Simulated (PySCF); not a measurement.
# C4H10AsB: magnetic properties

Aim: compute the magnetic properties of C4H10AsB (`CC#CC[BH2-][AsH3+]`).

Computed with PySCF 2.14.0 and routines of our own; the level stands in each step. Atoms count from 0.

### 1 The system as given

16 atoms, charge 0, multiplicity 1; geometry from: GFN2-xTB.

### 2 Magnetic properties: GIAO CAM-B3LYP/pcSseg-1

Job settings and geometry (Å):

```
{"job": {"kind": "mag", "xc": "CAM-B3LYP", "basis": "pcSseg-1", "isotopologues": 2}, "charge": 0, "multiplicity": 1}
C      2.714307     0.935161     0.626855
C      1.609531     0.160162     0.091733
C      0.733852    -0.523106    -0.369131
C     -0.359319    -1.319733    -0.892740
B     -1.619358    -1.322545     0.144937
As    -1.772726     0.742177     0.726361
H      3.113144     1.603980    -0.136620
H      2.381484     1.532482     1.477470
H      3.509999     0.267425     0.958333
H     -0.644345    -0.904558    -1.866748
H      0.002186    -2.334413    -1.073914
H     -2.686017    -1.538493    -0.337692
H     -1.431886    -1.868183     1.185099
H     -1.688984     1.818457    -0.293201
H     -0.867533     1.444152     1.668709
H     -3.001934     1.315978     1.346624
```

With the program's defaults for keys left out, this is: GIAO CAM-B3LYP/pcSseg-1 magnetisability, rotational g tensor and spin-rotation constants, non-relativistic, gas phase.

Launch:

```console
$ OMP_NUM_THREADS=1 python excited_run.py task.json out
```

One launch serves the whole session: the jobs run in the order shown.

The program printed:

```text
coarse grid: 57952 points
cycle   1  E = -2418.7654450124  dE = -1.448e-01  |g| = 8.210e-01  |ddm| = 4.031e+00
cycle   2  E = -2418.7914531151  dE = -2.601e-02  |g| = 6.302e-01  |ddm| = 1.074e+00
cycle   3  E = -2418.8301592967  dE = -3.871e-02  |g| = 9.298e-02  |ddm| = 4.811e-01
cycle   4  E = -2418.8307760107  dE = -6.167e-04  |g| = 5.328e-02  |ddm| = 8.356e-02
cycle   5  E = -2418.8314245927  dE = -6.486e-04  |g| = 9.151e-03  |ddm| = 4.100e-02
cycle   6  E = -2418.8314428204  dE = -1.823e-05  |g| = 2.686e-03  |ddm| = 1.053e-02
cycle   7  E = -2418.8314449752  dE = -2.155e-06  |g| = 3.302e-04  |ddm| = 4.241e-03
final grid: 122840 points
cycle   8  E = -2418.8314435529  dE = -3.559e-08  |g| = 2.262e-04  |ddm| = 1.682e-03
cycle   9  E = -2418.8314435585  dE = -5.652e-09  |g| = 1.934e-04  |ddm| = 5.855e-04
cycle  10  E = -2418.8314435661  dE = -7.574e-09  |g| = 2.033e-05  |ddm| = 2.202e-04
cycle  11  E = -2418.8314435662  dE = -8.640e-11  |g| = 7.290e-06  |ddm| = 2.727e-05
converged SCF energy = -2418.8314435662

Magnetisability tensor (1e-30 J/T^2)
    -1491.07      -78.17      -25.46
      -78.17    -1429.60      -47.24
      -25.46      -47.24    -1375.20
isotropic -1431.96   principal values   -1557.05  -1394.21  -1344.61
isotropic susceptibility -86.235 1e-6 cm^3/mol

Inertial axes            a          b          c
rot. const./GHz      3.2144     1.2708     0.9563
chi total           -88.747    -88.895    -81.062
chi diamagnetic    -499.993  -1031.500  -1345.390
chi paramagnetic    411.246    942.605   1264.328
quadrupole/D A        3.065     -1.075     -1.990
g nuclear            0.6134     0.5613     0.5637
g electronic        -0.6210    -0.5627    -0.5681
g total             -0.0076    -0.0015    -0.0044

Spin-rotation constants (kHz, H = +C I.J)
atom  isotope        aa         bb         cc
  4    11B        0.532      0.188      0.189
  5   75As        3.979      1.443      1.175
  6     1H       -0.267     -0.132     -0.006
  7     1H       -0.273     -0.028     -0.085
  8     1H       -0.116     -0.128     -0.051
  9     1H       -0.347     -0.129      0.018
 10     1H       -0.285     -0.011     -0.091
 11     1H       -0.038     -0.074     -0.078
 12     1H       -0.307     -0.118      0.040
 13     1H       -0.346     -0.119      0.015
 14     1H       -0.229     -0.024     -0.085
 15     1H        0.006     -0.102     -0.100
  0    13C*       0.394      0.149      0.117
  1    13C*       0.693      0.222      0.321
  2    13C*       0.741      0.223      0.368
  3    13C*       0.412      0.152      0.120
* in the singly substituted isotopologue

Isotopologues: g along a, b, c
2H    at 6,7,8,9,10,11,    -0.0055    -0.0015    -0.0038
13C   at 0                 -0.0074    -0.0015    -0.0043
```

Run time: 25 s. Hardware: 1 thread of AMD EPYC 9R45, shared host; peak memory 0.95 GiB.

From this job:

| quantity | value |
| --- | --- |
| magnetisability | -1432·10⁻³⁰ J/T² |
| molar susceptibility | -86.2·10⁻⁶ cm³/mol |
| rotational g (a, b, c) | -0.0076, -0.0015, -0.0044 |

### 3 Magnetic properties: GIAO BLYP/6-311G**, grid 4

The job, as its differences from that of step 2:

```diff
@@ -1,2 +1,2 @@
-{"job": {"kind": "mag", "xc": "CAM-B3LYP", "basis": "pcSseg-1", "isotopologues": 2}, "charge": 0, "multiplicity": 1}
+{"job": {"kind": "mag", "xc": "BLYP", "basis": "6-311G**", "grid": 4}, "charge": 0, "multiplicity": 1}
 C      2.714307     0.935161     0.626855
```

With the program's defaults for keys left out, this is: GIAO BLYP/6-311G** magnetisability, rotational g tensor and spin-rotation constants, non-relativistic, gas phase.

The program printed:

```text
coarse grid: 57952 points
cycle   1  E = -2418.8403795616  dE = -1.868e+00  |g| = 2.034e+00  |ddm| = 3.353e+00
cycle   2  E = -2418.5982038017  dE =  2.422e-01  |g| = 1.631e+00  |ddm| = 2.162e+00
cycle   3  E = -2418.8825375653  dE = -2.843e-01  |g| = 7.950e-01  |ddm| = 2.082e+00
cycle   4  E = -2418.9432728875  dE = -6.074e-02  |g| = 5.771e-01  |ddm| = 8.889e-01
cycle   5  E = -2419.0235566526  dE = -8.028e-02  |g| = 8.455e-02  |ddm| = 4.271e-01
cycle   6  E = -2419.0250962337  dE = -1.540e-03  |g| = 3.204e-02  |ddm| = 8.629e-02
cycle   7  E = -2419.0253544257  dE = -2.582e-04  |g| = 7.365e-03  |ddm| = 3.259e-02
cycle   8  E = -2419.0253695336  dE = -1.511e-05  |g| = 1.161e-03  |ddm| = 1.024e-02
cycle   9  E = -2419.0253699524  dE = -4.188e-07  |g| = 3.742e-04  |ddm| = 1.790e-03
final grid: 329808 points
cycle  10  E = -2419.0254087399  dE = -2.091e-08  |g| = 5.681e-04  |ddm| = 3.672e-03
cycle  11  E = -2419.0254086003  dE =  1.396e-07  |g| = 9.246e-04  |ddm| = 1.287e-03
cycle  12  E = -2419.0254088137  dE = -2.134e-07  |g| = 2.381e-04  |ddm| = 8.257e-04
cycle  13  E = -2419.0254088278  dE = -1.410e-08  |g| = 2.713e-05  |ddm| = 1.743e-04
cycle  14  E = -2419.0254088280  dE = -2.019e-10  |g| = 6.895e-06  |ddm| = 3.427e-05
converged SCF energy = -2419.0254088280

Magnetisability tensor (1e-30 J/T^2)
    -1451.37      -78.85      -25.99
      -78.85    -1398.36      -48.56
      -25.99      -48.56    -1332.59
isotropic -1394.11   principal values   -1521.25  -1356.41  -1304.66
isotropic susceptibility -83.955 1e-6 cm^3/mol

Inertial axes            a          b          c
rot. const./GHz      3.2144     1.2708     0.9563
chi total           -86.343    -86.922    -78.600
chi diamagnetic    -499.633  -1031.189  -1345.162
chi paramagnetic    413.289    944.268   1266.562
quadrupole/D A        2.962     -1.095     -1.867
g nuclear            0.6134     0.5613     0.5637
g electronic        -0.6241    -0.5637    -0.5690
g total             -0.0107    -0.0025    -0.0054

Spin-rotation constants (kHz, H = +C I.J)
atom  isotope        aa         bb         cc
  4    11B        0.566      0.198      0.199
  5   75As        4.175      1.511      1.228
  6     1H       -0.272     -0.135     -0.003
  7     1H       -0.276     -0.025     -0.086
  8     1H       -0.115     -0.130     -0.051
  9     1H       -0.352     -0.132      0.023
 10     1H       -0.289     -0.007     -0.093
 11     1H       -0.025     -0.073     -0.078
 12     1H       -0.309     -0.121      0.046
 13     1H       -0.349     -0.120      0.018
 14     1H       -0.227     -0.022     -0.085
 15     1H        0.015     -0.102     -0.101
  0    13C*       0.413      0.156      0.125
  1    13C*       0.693      0.223      0.314
  2    13C*       0.742      0.224      0.362
  3    13C*       0.443      0.166      0.131
* in the singly substituted isotopologue
```

Run time: 40 s. Hardware: 1 thread of AMD EPYC 9R45, shared host; peak memory 0.71 GiB.

From this job:

| quantity | value |
| --- | --- |
| magnetisability | -1394·10⁻³⁰ J/T² |
| molar susceptibility | -84.0·10⁻⁶ cm³/mol |
| rotational g (a, b, c) | -0.0107, -0.0025, -0.0054 |

### 4 Magnetic properties: common gauge origin B97-D/cc-pVDZ

The job, as its differences from that of step 3:

```diff
@@ -1,2 +1,2 @@
-{"job": {"kind": "mag", "xc": "BLYP", "basis": "6-311G**", "grid": 4}, "charge": 0, "multiplicity": 1}
+{"job": {"kind": "mag", "xc": "B97-D", "basis": "cc-pVDZ", "gauge": [0, 0, 0]}, "charge": 0, "multiplicity": 1}
 C      2.714307     0.935161     0.626855
```

With the program's defaults for keys left out, this is: common gauge origin B97-D/cc-pVDZ magnetisability, rotational g tensor and spin-rotation constants, non-relativistic, gas phase.

The program printed:

```text
coarse grid: 57952 points
cycle   1  E = -2419.9311534084  dE = -2.522e-01  |g| = 5.358e-01  |ddm| = 8.314e+00
cycle   2  E = -2419.8361558065  dE =  9.500e-02  |g| = 7.549e-01  |ddm| = 3.280e+00
cycle   3  E = -2420.0182707614  dE = -1.821e-01  |g| = 2.284e-01  |ddm| = 1.892e+00
cycle   4  E = -2420.0304992584  dE = -1.223e-02  |g| = 8.693e-02  |ddm| = 3.879e-01
cycle   5  E = -2420.0324055156  dE = -1.906e-03  |g| = 1.707e-02  |ddm| = 1.399e-01
cycle   6  E = -2420.0324786395  dE = -7.312e-05  |g| = 5.454e-03  |ddm| = 3.943e-02
cycle   7  E = -2420.0324869696  dE = -8.330e-06  |g| = 8.003e-04  |ddm| = 1.273e-02
final grid: 122840 points
cycle   8  E = -2420.0324984544  dE =  1.141e-07  |g| = 1.155e-03  |ddm| = 8.339e-03
cycle   9  E = -2420.0324975819  dE =  8.725e-07  |g| = 2.039e-03  |ddm| = 6.257e-03
cycle  10  E = -2420.0324987884  dE = -1.206e-06  |g| = 6.830e-04  |ddm| = 4.064e-03
cycle  11  E = -2420.0324989116  dE = -1.232e-07  |g| = 5.522e-05  |ddm| = 9.251e-04
cycle  12  E = -2420.0324989125  dE = -8.772e-10  |g| = 1.160e-05  |ddm| = 1.303e-04
converged SCF energy = -2420.0324989125

Magnetisability tensor (1e-30 J/T^2)
    -3519.42     -976.55    -1009.95
     -976.55    -7457.53      597.85
    -1009.95      597.85    -8062.94
isotropic -6346.63   principal values   -8464.24  -7536.01  -3039.64
isotropic susceptibility -382.203 1e-6 cm^3/mol

Inertial axes            a          b          c
rot. const./GHz      3.2144     1.2708     0.9563
chi total          -194.164   -443.019   -509.426
chi diamagnetic    -497.290  -1029.103  -1342.958
chi paramagnetic    303.126    586.084    833.532
quadrupole/D A        2.738     -0.882     -1.855
g nuclear            0.6134     0.5613     0.5637
g electronic        -0.4578    -0.3499    -0.3745
g total              0.1557     0.2114     0.1892

Spin-rotation constants (kHz, H = +C I.J)
atom  isotope        aa         bb         cc
  4    11B        0.227      0.071      0.038
  5   75As        3.259      1.190      0.904
  6     1H       -0.245      0.054      0.156
  7     1H        0.107     -0.372     -0.240
  8     1H       -0.266      0.284      0.188
  9     1H       -0.335     -0.378     -0.226
 10     1H        0.284     -0.200     -0.037
 11     1H       -0.349      0.019     -0.052
 12     1H       -0.619     -0.256     -0.223
 13     1H        0.116     -0.338     -0.056
 14     1H        0.918     -0.963     -0.395
 15     1H        0.626      1.246      1.118
  0    13C*       0.320      0.132      0.101
  1    13C*       0.436      0.109      0.168
  2    13C*       0.485      0.023      0.141
  3    13C*       0.283      0.009      0.003
* in the singly substituted isotopologue
```

Run time: 13 s. Hardware: 1 thread of AMD EPYC 9R45, shared host; peak memory 0.58 GiB.

A normal end doesn't make this result sound: a common gauge origin replaces GIAOs, so the magnetic properties depend on where the origin lies.

### 5 Magnetic properties side by side

| level | ξ (10⁻³⁰ J/T²) | g(a) | g(b) | gap (eV) | functions | time |
| --- | --- | --- | --- | --- | --- | --- |
| GIAO CAM-B3LYP/pcSseg-1 | -1432 | -0.0076 | -0.0015 | 9.22 | 176 | 25 s |
| GIAO BLYP/6-311G**, grid 4 | -1394 | -0.0107 | -0.0025 | 4.74 | 194 | 40 s |

### 6 Outcome

| quantity | value |
| --- | --- |
| magnetisability (step 2, GIAO CAM-B3LYP/pcSseg-1) | -1432·10⁻³⁰ J/T² |
| molar susceptibility (step 2, GIAO CAM-B3LYP/pcSseg-1) | -86.2·10⁻⁶ cm³/mol |
| rotational g (a, b, c) (step 2, GIAO CAM-B3LYP/pcSseg-1) | -0.0076, -0.0015, -0.0044 |
| magnetisability over the levels | -1432 to -1394·10⁻³⁰ J/T² |
| runs | 0 failed, 1 ended on unsound input |

**Reading.** Steps that list no spin-orbit terms leave them out, which matters at and beside the heavy atoms. The magnetisability spreads by 2.7 % over 2 levels, from GIAO CAM-B3LYP/pcSseg-1 (25 s) to GIAO BLYP/6-311G**, grid 4 (40 s); the runs took 25 s to 40 s. Two levels can agree by chance, so this spread shows no convergence. Vibrational averaging and real surroundings are missing from these values.
